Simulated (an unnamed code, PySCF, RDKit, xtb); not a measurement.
# CdH2O2: which of the isomers drawn lies lowest?, part 2 of 2

A sample of isomers of CdH2O2 is drawn. Aim: find which of them has the lowest free energy at 298.15 K, then its properties. The sample is small against all isomers, and the most stable one of this formula need not be in it. One structure proposed beforehand is put among the starts (marked given), to see whether the search confirms or beats it.

xtb, the unnamed code and PySCF; isolated molecules.

### Step 13. Frequencies after a tight-binding relaxation (GFN2-xTB)

start.xyz

```xyz
5
c901a
Cd     0.045803     0.013122    -0.195963
O     -1.830031     0.248394    -0.709026
O      1.961347    -0.211111     0.147158
H     -2.406559    -0.316817    -0.182509
H      2.229440     0.266422     0.940339
```

Run with:

```console
$ xtb start.xyz --gfn 2 --ohess tight
```

The program printed, shortened:

```text
* xtb version 6.7.1
[...]
          :  # basis functions                  14          :
[...]
          :  # electrons                        16          :
[...]
          :  Hamiltonian                  GFN2-xTB          :
[...]
          :  net charge                          0          :
          :  unpaired electrons                  0          :
[...]
   *** convergence criteria satisfied after 11 iterations ***
[...]
   *** GEOMETRY OPTIMIZATION CONVERGED AFTER 18 ITERATIONS ***
[...]
   *** convergence criteria satisfied after 3 iterations ***
[...]
         ::                     SUMMARY                     ::
         :::::::::::::::::::::::::::::::::::::::::::::::::::::
         :: total energy              -9.696241391995 Eh    ::
         :: gradient norm              0.000037850751 Eh/a0 ::
         :: HOMO-LUMO gap              3.720963411350 eV    ::
         ::.................................................::
         :: SCC energy                -9.733981153638 Eh    ::
         :: -> isotropic ES            0.129160026697 Eh    ::
         :: -> anisotropic ES          0.000950757733 Eh    ::
         :: -> anisotropic XC         -0.002141956221 Eh    ::
         :: -> dispersion             -0.001519342362 Eh    ::
         :: repulsion energy           0.037739761643 Eh    ::
         :: add. restraining           0.000000000000 Eh    ::
         :: total charge               0.000000000000 e     ::
         :::::::::::::::::::::::::::::::::::::::::::::::::::::
[...]
         8        2.0000           -0.4274957             -11.6327 (HOMO)
         9                         -0.2907528              -7.9118 (LUMO)
[...]
     #   Z          covCN         q      C6AA      α(0)
     1  48          1.505     0.489   189.694    26.437
     2   8          1.545    -0.548    24.035     6.614
     3   8          1.545    -0.548    24.035     6.614
     4   1          0.818     0.304     0.707     1.320
     5   1          0.818     0.304     0.707     1.320
[...]
          | TOTAL ENERGY               -9.696241391995 Eh   |
          | TOTAL ENTHALPY             -9.667247619988 Eh   |
          | TOTAL FREE ENERGY          -9.702328007424 Eh   |
          | GRADIENT NORM               0.000037855863 Eh/α |
[...]
```

### Step 14. Electronic excitations (TD-PBE0/def2-SVPD)

An in-house driver calls PySCF's response routines at TD-PBE0/def2-SVPD; it has no typed input.

The program printed:

```text
coarse grid: 23512 points
cycle   1  E = -318.3035603136  dE = -1.336e+01  |g| = 1.852e+00  |ddm| = 4.976e+00
cycle   2  E = -316.9879495194  dE =  1.316e+00  |g| = 3.473e+00  |ddm| = 6.194e+00
cycle   3  E = -319.1070357871  dE = -2.119e+00  |g| = 1.722e-01  |ddm| = 3.874e+00
cycle   4  E = -319.1026563837  dE =  4.379e-03  |g| = 2.293e-01  |ddm| = 3.600e-01
cycle   5  E = -319.1126604665  dE = -1.000e-02  |g| = 3.073e-02  |ddm| = 1.967e-01
cycle   6  E = -319.1128479928  dE = -1.875e-04  |g| = 3.470e-03  |ddm| = 3.057e-02
cycle   7  E = -319.1128506857  dE = -2.693e-06  |g| = 9.767e-04  |ddm| = 4.712e-03
final grid: 47568 points
cycle   8  E = -319.1128415520  dE = -1.602e-07  |g| = 6.895e-04  |ddm| = 1.677e-03
cycle   9  E = -319.1128415436  dE =  8.414e-09  |g| = 6.979e-04  |ddm| = 1.098e-03
cycle  10  E = -319.1128416156  dE = -7.194e-08  |g| = 2.390e-04  |ddm| = 6.413e-04
cycle  11  E = -319.1128416263  dE = -1.077e-08  |g| = 1.550e-05  |ddm| = 1.966e-04
cycle  12  E = -319.1128416264  dE = -4.502e-11  |g| = 1.306e-05  |ddm| = 2.528e-05
converged SCF energy = -319.1128416264

Static polarisability (au): isotropic 38.231, principal 30.962 31.008 52.724

Singlet excitations
state   eV       nm        f      main configurations
  1   5.0490    245.6   0.01211   H->L 0.98
  2   5.1881    239.0   0.02549   H-1->L 0.96
  3   6.2364    198.8   0.14251   H-2->L 0.75, H->L+1 0.14, H-1->L+2 0.08
  4   6.4463    192.3   0.02566   H-3->L 0.78, H-1->L+1 0.11, H->L+2 0.09
  5   6.8237    181.7   0.00011   H->L+2 0.65, H-1->L+1 0.34
  6   6.8456    181.1   0.00495   H-1->L+2 0.50, H->L+1 0.49
  7   7.1480    173.5   0.00001   H-1->L+1 0.47, H->L+2 0.22, H-2->L+1 0.14
  8   7.4177    167.1   0.20336   H-1->L+2 0.37, H->L+1 0.30, H-2->L 0.13

Triplet excitations (Tamm-Dancoff, eV): 4.6128 4.6982 5.1365
```

The roots found:

| excited state | energy (eV) | strength |
| --- | --- | --- |
| 1 | 5.049 | 0.0121 |
| 2 | 5.188 | 0.0255 |
| 3 | 6.236 | 0.1425 |
| 4 | 6.446 | 0.0257 |
| 5 | 6.824 | 0.0001 |
| 6 | 6.846 | 0.0050 |
| 7 | 7.148 | 0.0000 |
| 8 | 7.418 | 0.2034 |

### Step 15. The cation at the same geometry (PBE0/def2-TZVPD)

input.yaml

```yaml
crystal:
  periodic: [false, false, false]
  atoms:
    - {symbol: Cd, position_ang: [0.045803, 0.013122, -0.195963]}
    - {symbol: O, position_ang: [-1.830031, 0.248394, -0.709026]}
    - {symbol: O, position_ang: [1.961347, -0.211111, 0.147158]}
    - {symbol: H, position_ang: [-2.406559, -0.316817, -0.182509]}
    - {symbol: H, position_ang: [2.229440, 0.266422, 0.940339]}
basis:
  gaussian:
    orbitals: def2-TZVPD
total_charge: 1
magnetization:
  spin_polarized: true
  initial_magnetization: 1
hamiltonian:
  xc: {name: PBE0}
```

Run with:

```console
$ dft run input.yaml --threads 2 --pin off --max-ram 5220MiB --events-out events.jsonl --progress --plain --runs-dir runs
```

The program printed:

```text
Warning: RAYON_NUM_THREADS=2 ignored (pool sized by the plan → 2); use --threads N
Functional definition: PBE0
  name "PBE0"
  parameter a = 0.25
  parameter kappa = 0.804
  parameter beta = 0.06672455060314922
  exchange = (1 - a)*pbe_x(kappa = kappa, mu = beta*pi^2/3) + a*exact_x
  correlation = pbe_c(beta = beta)
890 factors; their error is unknown
mean field evaluation 1: about -8644.5231 eV, gradient 9.8e1 eV
mean field evaluation 2: about -8475.5327 eV, gradient 1.9e2 eV
mean field evaluation 4: about -8677.4270 eV, gradient 6.8e0 eV
mean field evaluation 8: about -8677.9407 eV, gradient 2.6e0 eV
mean field evaluation 16: about -8678.7879 eV, gradient 4.3e-2 eV
mean field evaluation 32: about -8678.0790 eV, gradient 8.4e0 eV
mean field -8678.87202187 eV, -318.9426640529 hartree, gradient 2.2e-5 eV, S^2 0.763788; 6 other end points of the search recorded, 0 dependent functions left out
reference -8678.87207034 eV, -318.9426658342 hartree; 19, 18 occupied and 119, 120 virtual orbitals, 890 factors
Total energy: -8678.87207034 eV, -318.9426658342 hartree
```

It took 12 s on 2 threads of Arm Neoverse V1, shared host; peak memory 0.41 GiB.

Difference from the parent: 10.36 eV.

### Step 16. The anion at the same geometry (PBE0/def2-TZVPD)

Edit input.yaml of step 15 so:

```diff
@@ -11,3 +11,3 @@
     orbitals: def2-TZVPD
-total_charge: 1
+total_charge: -1
 magnetization:
@@ -17 +17,3 @@
   xc: {name: PBE0}
+scf:
+  lower_state_search: "off"
```

Run with:

```console
$ dft run input.yaml --threads 2 --pin off --max-ram 5220MiB --events-out events.jsonl --progress --plain --runs-dir runs
```

The program printed, shortened:

```text
Warning: RAYON_NUM_THREADS=2 ignored (pool sized by the plan → 2); use --threads N
Functional definition: PBE0
  name "PBE0"
[...]
890 factors; their error is unknown
[...]
mean field -8689.20667136 eV, -319.3224554167 hartree, gradient 3.8e-6 eV, S^2 0.751862; 0 other end points of the search recorded, 0 dependent functions left out
reference -8689.20670002 eV, -319.3224564700 hartree; 20, 19 occupied and 118, 119 virtual orbitals, 890 factors
Total energy: -8689.20670002 eV, -319.3224564700 hartree
Checks for a lower state left out: stability, starts, cluster_reference, orbital_swaps, neighbouring_geometries, increment
```

Wall time 2.5 s (2 threads of Arm Neoverse V1, shared host).

Parent less the species with the added electron: -0.03 eV. The extra electron isn't bound at this geometry, so the number measures the basis, not the molecule.

### Step 17. The triplet at the same geometry (PBE0/def2-TZVPD)

input.yaml

```yaml
crystal:
  periodic: [false, false, false]
  atoms:
    - symbol: Cd
      position_ang: [0.045803, 0.013122, -0.195963]
    - symbol: O
      position_ang: [-1.830031, 0.248394, -0.709026]
    - symbol: O
      position_ang: [1.961347, -0.211111, 0.147158]
    - symbol: H
      position_ang: [-2.406559, -0.316817, -0.182509]
    - symbol: H
      position_ang: [2.229440, 0.266422, 0.940339]
basis:
  gaussian: {orbitals: def2-TZVPD}
magnetization: {spin_polarized: true, initial_magnetization: 2}
hamiltonian: {xc: {name: PBE0}}
```

Run with:

```console
$ dft run input.yaml --threads 2 --pin off --max-ram 5220MiB --events-out events.jsonl --progress --plain --runs-dir runs
```

The program printed:

```text
Warning: RAYON_NUM_THREADS=2 ignored (pool sized by the plan → 2); use --threads N
Functional definition: PBE0
  name "PBE0"
  parameter a = 0.25
  parameter kappa = 0.804
  parameter beta = 0.06672455060314922
  exchange = (1 - a)*pbe_x(kappa = kappa, mu = beta*pi^2/3) + a*exact_x
  correlation = pbe_c(beta = beta)
890 factors; their error is unknown
mean field evaluation 1: about -8670.9718 eV, gradient 6.0e1 eV
mean field evaluation 2: about -8608.2061 eV, gradient 1.3e2 eV
mean field evaluation 4: about -8683.4714 eV, gradient 7.8e0 eV
mean field evaluation 8: about -8683.8091 eV, gradient 1.6e0 eV
mean field evaluation 16: about -8684.4969 eV, gradient 3.6e-2 eV
mean field evaluation 32: about -8684.4889 eV, gradient 4.8e-1 eV
mean field -8684.58320405 eV, -319.1525461270 hartree, gradient 4.1e-6 eV, S^2 2.015623; 6 other end points of the search recorded, 0 dependent functions left out
reference -8684.58324115 eV, -319.1525474902 hartree; 20, 18 occupied and 118, 120 virtual orbitals, 890 factors
Total energy: -8684.58324115 eV, -319.1525474902 hartree
```

It took 13 s on 2 threads of Arm Neoverse V1, shared host; peak memory 0.41 GiB.

It lies 4.65 eV above the singlet.

### Step 18. Stability of the closed-shell solution (PBE0/def2-SVP)

calc.py

```python
# [OH][Cd][OH]
from pyscf import gto, dft

mol = gto.M(
    atom='''
Cd       0.045803       0.013122      -0.195963
O       -1.830031       0.248394      -0.709026
O        1.961347      -0.211111       0.147158
H       -2.406559      -0.316817      -0.182509
H        2.229440       0.266422       0.940339
''',
    verbose=3,
    ecp={'Cd': 'def2-svp'},
    spin=0,
    basis='def2-svp',
    max_memory=3720,
)

ks = dft.RKS(mol, xc='pbe0')
ks = ks.density_fit(auxbasis='def2-universal-jkfit')
ks.max_cycle = 100
ks.grids.level = 3
ks.kernel()
if not ks.converged:
    ks = ks.newton().run(ks.mo_coeff, ks.mo_occ)

etot = ks.e_tot
print('E(%s) = %.9f' % ('PBE0', etot))
mo_i, mo_e, stable_i, stable_e = ks.stability(internal=True, external=True, return_status=True)
print('stable: internal', stable_i, 'external', stable_e)
```

Run with:

```console
$ OMP_NUM_THREADS=2 python calc.py
```

The program printed:

```text
converged SCF energy = -319.082856510927
E(PBE0) = -319.082856511
<class 'pyscf.df.df_jk.DFRKS'> wavefunction is stable in the internal stability analysis
<class 'pyscf.df.df_jk.DFRKS'> wavefunction is stable in the real -> complex stability analysis
<class 'pyscf.df.df_jk.DFRKS'> wavefunction is stable in the RHF/RKS -> UHF/UKS stability analysis
stable: internal True external True
```

### Step 19. What came out

What follows sums up all 2 parts.

| quantity | value |
| --- | --- |
| lowest structure found | [OH][Cd][OH], singlet, C2 |
| next finalist | [OH][Cd][OH], triplet, 65.5 kcal/mol higher in G |
| share at equilibrium, among the finalists | 100.0 % |
| funnel | 8 starts, 2 minima at GFN2-xTB, 4 screening runs, 3 relaxed, 3 ranked |
| harmonic wavenumbers, lowest and highest (PBE0-D4/def2-SVP) | 136 and 3891 cm⁻¹ |
| rotational constants, same geometry | 10.98, 0.1256, 0.1253 cm⁻¹ |
| dipole moment (PBE0/def2-TZVPD) | 1.96 D |
| HOMO energy (PBE0/def2-TZVPD) | -8.19 eV |
| LUMO energy (PBE0/def2-TZVPD) | -1.57 eV |
| HOMO–LUMO gap (PBE0/def2-TZVPD) | 6.63 eV |
| lowest excitation (TD-PBE0/def2-SVPD) | 5.05 eV (f = 0.012) |
| strongest of the states computed, same level | 7.42 eV (f = 0.203) |
| lowest triplet excitation, same level, Tamm-Dancoff | 4.61 eV |
| vertical ionisation energy | 10.36 eV |
| vertical electron affinity | -0.03 eV (unbound: the value depends on the basis) |
| vertical triplet less singlet | +4.65 eV |

What this shows: `[OH][Cd][OH]` comes out lowest. The margin of 65.5 kcal/mol over the next finalist is beyond the usual error of the last level; it says nothing of structures that weren't ranked. r2SCAN-D4/def2-SVP, PBE0-D4/def2-SVP, HF/def2-TZVP and MP2/def2-TZVP already put its bonding pattern lowest among the structures in one piece. Spin-orbit coupling, which matters for elements this heavy, is left out. The structure proposed beforehand is the winner. Lowest found is not proven lowest: the search is finite, and each finalist counts with one conformer. Only 1 drawn pattern was tried, so whole families of isomers are missing, and the result ranks this sample alone. The lowest isomer need not be the one that is made and kept in a bottle, which depends on barriers.
